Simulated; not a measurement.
**CdF2: properties of a relaxed candidate**

Program: an electronic-structure code. Level of theory: DFT PBE+D3(BJ), scalar-relativistic, plane waves, PAW, unless a step names another level. These are calculated values, not measurements.

## 1. The starting structure

The structure is cubic, space group Fm-3m (No. 225). Conventional cell: a = 5.445 Å, b = 5.445 Å, c = 5.445 Å, α = 90.00°, β = 90.00°, γ = 90.00°. Cd (site symmetry m-3m) is surrounded by 8 F at 2.36 Å. F (site symmetry -43m) has 4 Cd at 2.36 Å as nearest neighbours.

Structure file:

```
CELL_PARAMETERS angstrom
1.92471 1.11123 3.14481
-1.92471 1.11123 3.14481
0.00000 -2.22246 3.14481
ATOMIC_POSITIONS crystal
Cd 0.00000 0.00000 0.00000
F 0.75001 0.75001 0.75001
F 0.24999 0.24999 0.24999
```

The cell was relaxed beforehand at this level, starting from a generated guess, and another structure or a mixture of phases may lie lower. At a tolerance of 0.02 Å it has space group Fm-3m (No. 225); it has 13.45 Å³/atom, an uncorrected energy of -2.19 eV/atom over the elements and, on its mesh, gap 3.02 eV.

## 2. Band edges anywhere in the zone

The input, input.yaml:

```yaml
crystal:
  lattice:
    - [1.9247055084, 1.1112292434, 3.1448134107]
    - [-1.9247055084, 1.1112292434, 3.1448134107]
    - [0.0, -2.2224584868, 3.1448134107]
  atoms:
    - { symbol: Cd, position: [0.0, 0.0, 0.0] }
    - { symbol: F, position: [0.7500104912, 0.7500104912, 0.7500104912] }
    - { symbol: F, position: [0.2499895088, 0.2499895088, 0.2499895088] }
basis:
  ecutwfc: 420
kpoints:
  mp_grid: { grid: [9, 9, 9] }
  band_path: { path: [VBM, CBM], npoints: 2 }
hamiltonian:
  xc: pbe
  dispersion: d3bj
scf:
  occupations: { method: gaussian, width: 0.02 }
output:
  forces: false
  stress: false
  eigenvalues: true
checkpoint:
  read: start.run
  write: ck
  compress: false
  write_wavefunctions: false
  write_every: 100000
```

On the command line:

```bash
$ dft run input.yaml --threads 1 --pin off --max-ram 2048MiB --backend cpu --events-out ev --progress --plain --runs-dir out
```

**Question.** How long does this run take on 1 thread of Arm Neoverse V2, shared host, and how much memory does it need?

About 4.3 s, with a peak of 0.32 GiB.
